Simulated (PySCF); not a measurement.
# SnGeH6 (SMILES [GeH3][SnH3]): levels of theory compared

We compute a comparison of 6 runs (HF/STO-3G, HF/def2-SVP, PBE0/def2-SVP, B3LYP/def2-TZVP, MP2/3-21G, CCSD(T)/def2-SVPD) of SnGeH6. Input form: a Python script.

The calculation is run with PySCF 2.14.0.

3 further runs of the same task are left out: 3 set aside as unsound or not needed.

## Step 1: The system as given

SnGeH6 has 8 atoms, charge 0, and is taken as a singlet. As SMILES, `[GeH3][SnH3]`. Geometry: relaxed at PBE0-D4/def2-TZVP.

Bond lengths: Ge1–Sn2 2.595 Å, Ge1–H3 1.538 Å, Ge1–H4 1.538 Å, Ge1–H5 1.538 Å, Sn2–H6 1.707 Å, Sn2–H7 1.707 Å, Sn2–H8 1.707 Å. Some angles: Ge1–Sn2–H6 110.4°, Ge1–Sn2–H7 110.5°, Ge1–Sn2–H8 110.4°, Sn2–Ge1–H3 110.4°, Sn2–Ge1–H4 110.4°, Sn2–Ge1–H5 110.4°, H6–Sn2–H7 108.5°, H6–Sn2–H8 108.5°, H7–Sn2–H8 108.5°, H3–Ge1–H4 108.5°.

## Step 2: Energy and forces at HF/STO-3G (run 1)

Contents of input.py:

```python
from pyscf import gto

mol = gto.M(
    atom='''
Ge    -1.425042     0.540084    -1.967772
Sn     1.420129    -0.548587     1.875175
H     -3.459711     2.470439    -1.208480
H     -2.746528    -1.849286    -2.961201
H      0.165351     1.675242    -4.118280
H     -0.354513    -1.762737     4.280608
H      3.649061    -2.729142     1.046530
H      2.925107     2.095895     2.948162
''',
    basis='sto-3g',
    unit='bohr',
    verbose=3,
    max_memory=1860,
)

mf = mol.RHF()
mf.conv_tol = 1e-10
mf.kernel()
if not mf.converged:
    mf = mf.newton().run(mf.mo_coeff, mf.mo_occ)

energy = mf.e_tot
print('E(%s) = %.9f' % ('HF', energy))
grad = mf.nuc_grad_method().kernel()
dip = mf.dip_moment()
pop, q = mf.mulliken_pop()
```

On the command line:

```bash
$ OMP_NUM_THREADS=1 python input.py
```

The program printed:

```text
converged SCF energy = -8018.57862648955
E(HF) = -8018.578626490
--------------- RHF gradients ---------------
         x                y                z
0 Ge     0.0167947203    -0.0064567473     0.0227191147
1 Sn    -0.0122625966     0.0047118029    -0.0166422125
2 H    -0.0278027586     0.0271692286     0.0127935499
3 H    -0.0175613895    -0.0348243712    -0.0123699364
4 H     0.0242303623     0.0157594595    -0.0289684538
5 H    -0.0142197430    -0.0099512423     0.0198561932
6 H     0.0183558263    -0.0178247206    -0.0064229354
7 H     0.0124655787     0.0214165903     0.0090346803
----------------------------------------------
Dipole moment(X, Y, Z, Debye):  0.09397, -0.03582,  0.12485
 ** Mulliken pop  **
pop of  0 Ge 1s           1.99998
pop of  0 Ge 2s           1.99881
pop of  0 Ge 3s           1.99761
pop of  0 Ge 4s           1.27821
pop of  0 Ge 2px          1.99959
pop of  0 Ge 2py          1.99958
pop of  0 Ge 2pz          1.99959
pop of  0 Ge 3px          1.98105
pop of  0 Ge 3py          1.98091
pop of  0 Ge 3pz          1.98118
pop of  0 Ge 4px          0.85113
pop of  0 Ge 4py          0.82235
pop of  0 Ge 4pz          0.87889
pop of  0 Ge 3dxy         1.97610
pop of  0 Ge 3dyz         1.98777
pop of  0 Ge 3dz^2        1.99100
pop of  0 Ge 3dxz         1.98170
pop of  0 Ge 3dx2-y2      1.99586
pop of  1 Sn 1s           2.00000
pop of  1 Sn 2s           1.99967
pop of  1 Sn 3s           1.99823
pop of  1 Sn 4s           2.00657
pop of  1 Sn 5s           1.15423
pop of  1 Sn 2px          2.00006
pop of  1 Sn 2py          2.00006
pop of  1 Sn 2pz          2.00006
pop of  1 Sn 3px          1.99830
pop of  1 Sn 3py          1.99831
pop of  1 Sn 3pz          1.99829
pop of  1 Sn 4px          1.99589
pop of  1 Sn 4py          1.99610
pop of  1 Sn 4pz          1.99569
pop of  1 Sn 5px          0.76740
pop of  1 Sn 5py          0.75769
pop of  1 Sn 5pz          0.77676
pop of  1 Sn 3dxy         1.99933
pop of  1 Sn 3dyz         1.99967
pop of  1 Sn 3dz^2        1.99973
pop of  1 Sn 3dxz         1.99945
pop of  1 Sn 3dx2-y2      1.99988
pop of  1 Sn 4dxy         1.98027
pop of  1 Sn 4dyz         1.99029
pop of  1 Sn 4dz^2        1.99200
pop of  1 Sn 4dxz         1.98380
pop of  1 Sn 4dx2-y2      1.99658
pop of  2 H 1s            1.12540
pop of  3 H 1s            1.12540
pop of  4 H 1s            1.12542
pop of  5 H 1s            1.17941
pop of  6 H 1s            1.17937
pop of  7 H 1s            1.17938
 ** Mulliken atomic charges  **
charge of    0Ge =      0.29869
charge of    1Sn =      0.61568
charge of    2H =     -0.12540
charge of    3H =     -0.12540
charge of    4H =     -0.12542
charge of    5H =     -0.17941
charge of    6H =     -0.17937
charge of    7H =     -0.17938
```

Run time: 5.1 s. Hardware: 1 thread of Intel Xeon at 2.70GHz, shared host; peak memory 0.12 GiB.

## Step 3: Energy and gradient at HF/def2-SVP (core potential) (run 2)

Contents of calc.py:

```python
import pyscf.grad
from pyscf import gto, scf

mol = gto.M(
    atom=[
    ('Ge', (-0.754100, 0.285800, -1.041300)),
    ('Sn', (0.751500, -0.290300, 0.992300)),
    ('H', (-1.830800, 1.307300, -0.639500)),
    ('H', (-1.453400, -0.978600, -1.567000)),
    ('H', (0.087500, 0.886500, -2.179300)),
    ('H', (-0.187600, -0.932800, 2.265200)),
    ('H', (1.931000, -1.444200, 0.553800)),
    ('H', (1.547900, 1.109100, 1.560100)),
],
    charge=0,
    verbose=3,
    spin=0,
    basis='def2-svp',
    max_memory=1860,
    ecp={'Sn': 'def2-svp'},
)

myscf = scf.RHF(mol)
myscf.conv_tol = 1e-10
myscf.kernel()
if not myscf.converged:
    myscf = myscf.newton().run(myscf.mo_coeff, myscf.mo_occ)

e_tot = myscf.e_tot
print('Final energy', e_tot)
grad = myscf.Gradients().kernel()
myscf.analyze()
```

On the command line:

```bash
$ OMP_NUM_THREADS=1 python calc.py
```

The program printed:

```text
converged SCF energy = -2291.91582462894
Final energy -2291.9158246289435
[... 16 lines left out ...]
MO #8   energy= -5.16153889587318  occ= 2
[... 7 lines left out ...]
MO #16  energy= -1.63371499657576  occ= 2
[... 7 lines left out ...]
MO #24  energy= -0.741439661647611 occ= 2
[... 7 lines left out ...]
MO #32  energy= 0.124113580617343  occ= 0
[... 7 lines left out ...]
MO #40  energy= 0.34839998514709   occ= 0
[... 7 lines left out ...]
MO #48  energy= 0.603199790326625  occ= 0
[... 7 lines left out ...]
MO #56  energy= 0.876721224109097  occ= 0
[... 7 lines left out ...]
MO #64  energy= 1.69685293121356   occ= 0
[... 7 lines left out ...]
MO #72  energy= 2.01447297529958   occ= 0
[... 7 lines left out ...]
MO #80  energy= 2.82917996186159   occ= 0
[... 7 lines left out ...]
MO #88  energy= 52.4203900749698   occ= 0
[... 9 lines left out ...]
Dipole moment(X, Y, Z, Debye): -0.05599,  0.02148, -0.07730
```

Wall time 10 s (1 thread of Intel Xeon at 2.70GHz, shared host); peak memory 0.18 GiB.

## Step 4: Energy and gradient at PBE0/def2-SVP (core potential) (run 3)

Contents of job.py:

```python
# [GeH3][SnH3]
from pyscf import gto, dft

molecule = gto.M(
    atom='''
Ge    -1.425042     0.540084    -1.967772
Sn     1.420129    -0.548587     1.875175
H     -3.459711     2.470439    -1.208480
H     -2.746528    -1.849286    -2.961201
H      0.165351     1.675242    -4.118280
H     -0.354513    -1.762737     4.280608
H      3.649061    -2.729142     1.046530
H      2.925107     2.095895     2.948162
''',
    max_memory=1860,
    spin=0,
    unit='bohr',
    ecp={'Sn': 'def2-svp'},
    basis='def2-svp',
    verbose=4,
)

calc0 = dft.RKS(molecule, xc='pbe0')
calc0.conv_tol = 1e-10
calc0.grids.level = 5
calc0.kernel()
if not calc0.converged:
    calc0 = calc0.newton().run(calc0.mo_coeff, calc0.mo_occ)

e_final = calc0.e_tot
print('E(%s) = %.9f' % ('PBE0', e_final))
grad = calc0.nuc_grad_method().kernel()
calc0.analyze()
```

On the command line:

```bash
$ OMP_NUM_THREADS=1 python job.py
```

The program printed:

```text
PySCF version 2.14.0

[... 95 lines left out ...]
Two-electron Energy =                 1202.839976125656676
[... 10 lines left out ...]
MO #7   energy= -5.14341672841769  occ= 2
[... 8 lines left out ...]
MO #16  energy= -1.23531646004695  occ= 2
[... 8 lines left out ...]
MO #25  energy= -0.511248600379204 occ= 2
[... 8 lines left out ...]
MO #34  energy= 0.0435811343496674 occ= 0
[... 8 lines left out ...]
MO #43  energy= 0.300243050729212  occ= 0
[... 8 lines left out ...]
MO #52  energy= 0.511094350681442  occ= 0
[... 8 lines left out ...]
MO #61  energy= 0.912918716326462  occ= 0
[... 8 lines left out ...]
MO #70  energy= 1.66895099254336   occ= 0
[... 8 lines left out ...]
MO #79  energy= 1.98134911684988   occ= 0
[... 8 lines left out ...]
MO #88  energy= 51.887494655394    occ= 0
[... 60 lines left out ...]
pop of  2 H 1s            1.03518
pop of  2 H 2s            0.00379
pop of  2 H 2px           0.00149
pop of  2 H 2py           0.00131
pop of  2 H 2pz           0.00034
pop of  3 H 1s            1.03453
pop of  3 H 2s            0.00385
pop of  3 H 2px           0.00083
pop of  3 H 2py           0.00169
pop of  3 H 2pz           0.00072
pop of  4 H 1s            1.03453
pop of  4 H 2s            0.00403
pop of  4 H 2px           0.00085
pop of  4 H 2py           0.00060
pop of  4 H 2pz           0.00194
pop of  5 H 1s            1.51738
pop of  5 H 2s            0.02340
pop of  5 H 2px           0.01724
pop of  5 H 2py           0.01320
pop of  5 H 2pz           0.01738
pop of  6 H 1s            1.51137
pop of  6 H 2s            0.02423
pop of  6 H 2px           0.01478
pop of  6 H 2py           0.01508
pop of  6 H 2pz           0.01014
pop of  7 H 1s            1.51379
pop of  7 H 2s            0.02417
pop of  7 H 2px           0.01380
pop of  7 H 2py           0.01561
pop of  7 H 2pz           0.01012
 ** Mulliken atomic charges  **
charge of    0Ge =     -0.50585
charge of    1Sn =      2.37322
charge of    2H =     -0.04211
charge of    3H =     -0.04162
charge of    4H =     -0.04195
charge of    5H =     -0.58859
charge of    6H =     -0.57560
charge of    7H =     -0.57749
Dipole moment(X, Y, Z, Debye): -0.05054,  0.01939, -0.06952
```

Run time: 33 s. Hardware: 1 thread of Intel Xeon at 2.70GHz, shared host; peak memory 0.86 GiB.

Runs 4 to 5 aren't shown in full; the table further down has their settings and results.

## Step 5: A single-point energy at CCSD(T)/def2-SVPD (core potential) (run 6)

Contents of input.py:

```python
from pyscf import gto, scf, cc

mol = gto.M(
    atom='''
Ge    -0.754100     0.285800    -1.041300
Sn     0.751500    -0.290300     0.992300
H     -1.830800     1.307300    -0.639500
H     -1.453400    -0.978600    -1.567000
H      0.087500     0.886500    -2.179300
H     -0.187600    -0.932800     2.265200
H      1.931000    -1.444200     0.553800
H      1.547900     1.109100     1.560100
''',
    verbose=3,
    basis='def2-svpd',
    ecp={'Sn': 'def2-svp'},
    max_memory=1860,
    spin=0,
)

hf = scf.RHF(mol)
hf.conv_tol = 1e-10
hf.kernel()
if not hf.converged:
    hf = hf.newton().run(hf.mo_coeff, hf.mo_occ)

mycc = cc.CCSD(hf, frozen=13)
mycc.kernel()
e_t = mycc.ccsd_t()
etot = mycc.e_tot + e_t
print('Final energy', etot)
hf.analyze()
```

On the command line:

```bash
$ OMP_NUM_THREADS=1 python input.py
```

The program printed:

```text
converged SCF energy = -2291.91777027325
[... 11 lines left out ...]
MO #8   energy= -5.16146018140279  occ= 2
[... 9 lines left out ...]
MO #18  energy= -1.63116990119768  occ= 2
[... 9 lines left out ...]
MO #28  energy= -0.441199642057704 occ= 2
[... 9 lines left out ...]
MO #38  energy= 0.155226514920599  occ= 0
[... 9 lines left out ...]
MO #48  energy= 0.289500004873178  occ= 0
[... 9 lines left out ...]
MO #58  energy= 0.370673491458842  occ= 0
[... 9 lines left out ...]
MO #68  energy= 0.550737459754099  occ= 0
[... 9 lines left out ...]
MO #78  energy= 0.804646464393417  occ= 0
[... 9 lines left out ...]
MO #88  energy= 1.21088083883074   occ= 0
[... 9 lines left out ...]
MO #98  energy= 1.99392820291682   occ= 0
[... 9 lines left out ...]
MO #108 energy= 2.34270593722848   occ= 0
[... 9 lines left out ...]
MO #118 energy= 52.7012669099792   occ= 0
[... 9 lines left out ...]
Dipole moment(X, Y, Z, Debye): -0.11203,  0.04294, -0.15300
```

Wall time 1.7 min (1 thread of Intel Xeon at 2.70GHz, shared host); peak memory 1.1 GiB.

## Step 6: Overview of the runs

```csv
run,level,core potential,integration grid,energy (Eh),dipole moment (D) of the reference,HOMO energy (eV),LUMO energy (eV),wall time
1,HF/STO-3G,–,–,-8018.578626,0.16,-8.22,10.21,5.1 s
2,HF/def2-SVP (core potential),def2-svp,–,-2291.915825,0.10,-10.28,3.28,10 s
3,PBE0/def2-SVP (core potential),def2-svp,5,-2294.352431,0.09,-7.91,0.15,33 s
4,B3LYP/def2-TZVP (core potential),def2-svp,5,-2295.016925,0.12,-7.73,-0.46,71 s
5,MP2/3-21G,–,–,-8065.156517,0.04,-10.25,3.18,7.8 s
6,CCSD(T)/def2-SVPD (core potential),def2-svp,–,-2292.342011,0.19,-10.27,1.84,1.7 min
```

## Step 7: What came out

| quantity | value |
| --- | --- |
| run 6: total energy | -2292.34201 Eh |
| run 6: dipole moment (Hartree–Fock density) | 0.19 D |
| run 6: HOMO energy (Hartree–Fock orbitals) | -10.27 eV |
| run 6: LUMO energy (Hartree–Fock orbitals) | 1.84 eV |
| run 6: HOMO–LUMO gap (Hartree–Fock orbitals) | 12.11 eV |
| run 6: correlation energy (13 core orbitals frozen) | -424.2 mEh |
| run 6: (T) correction | -11.57 mEh |
| run 6: T1 diagnostic | 0.010 |

Over runs 1, 2, 3, 4 the dipole moment (its size) runs from 0.09 D (PBE0/def2-SVP) to 0.16 D (HF/STO-3G). The two ends differ in method and basis and core potential. The two dipoles point in opposite directions. Over runs 1, 2, 3, 4 the HOMO–LUMO gap runs from 7.27 eV (B3LYP/def2-TZVP) to 18.43 eV (HF/STO-3G). Totals of different functionals can't be ranked against each other. Some runs of one species differ in core potentials or relativity; totals across that change don't compare. In run 1 the basis is minimal, so the values are rough. In runs 1, 5 relativity is left out where basis or elements ask for it. All runs together took 3.8 min, the longest 1.7 min.
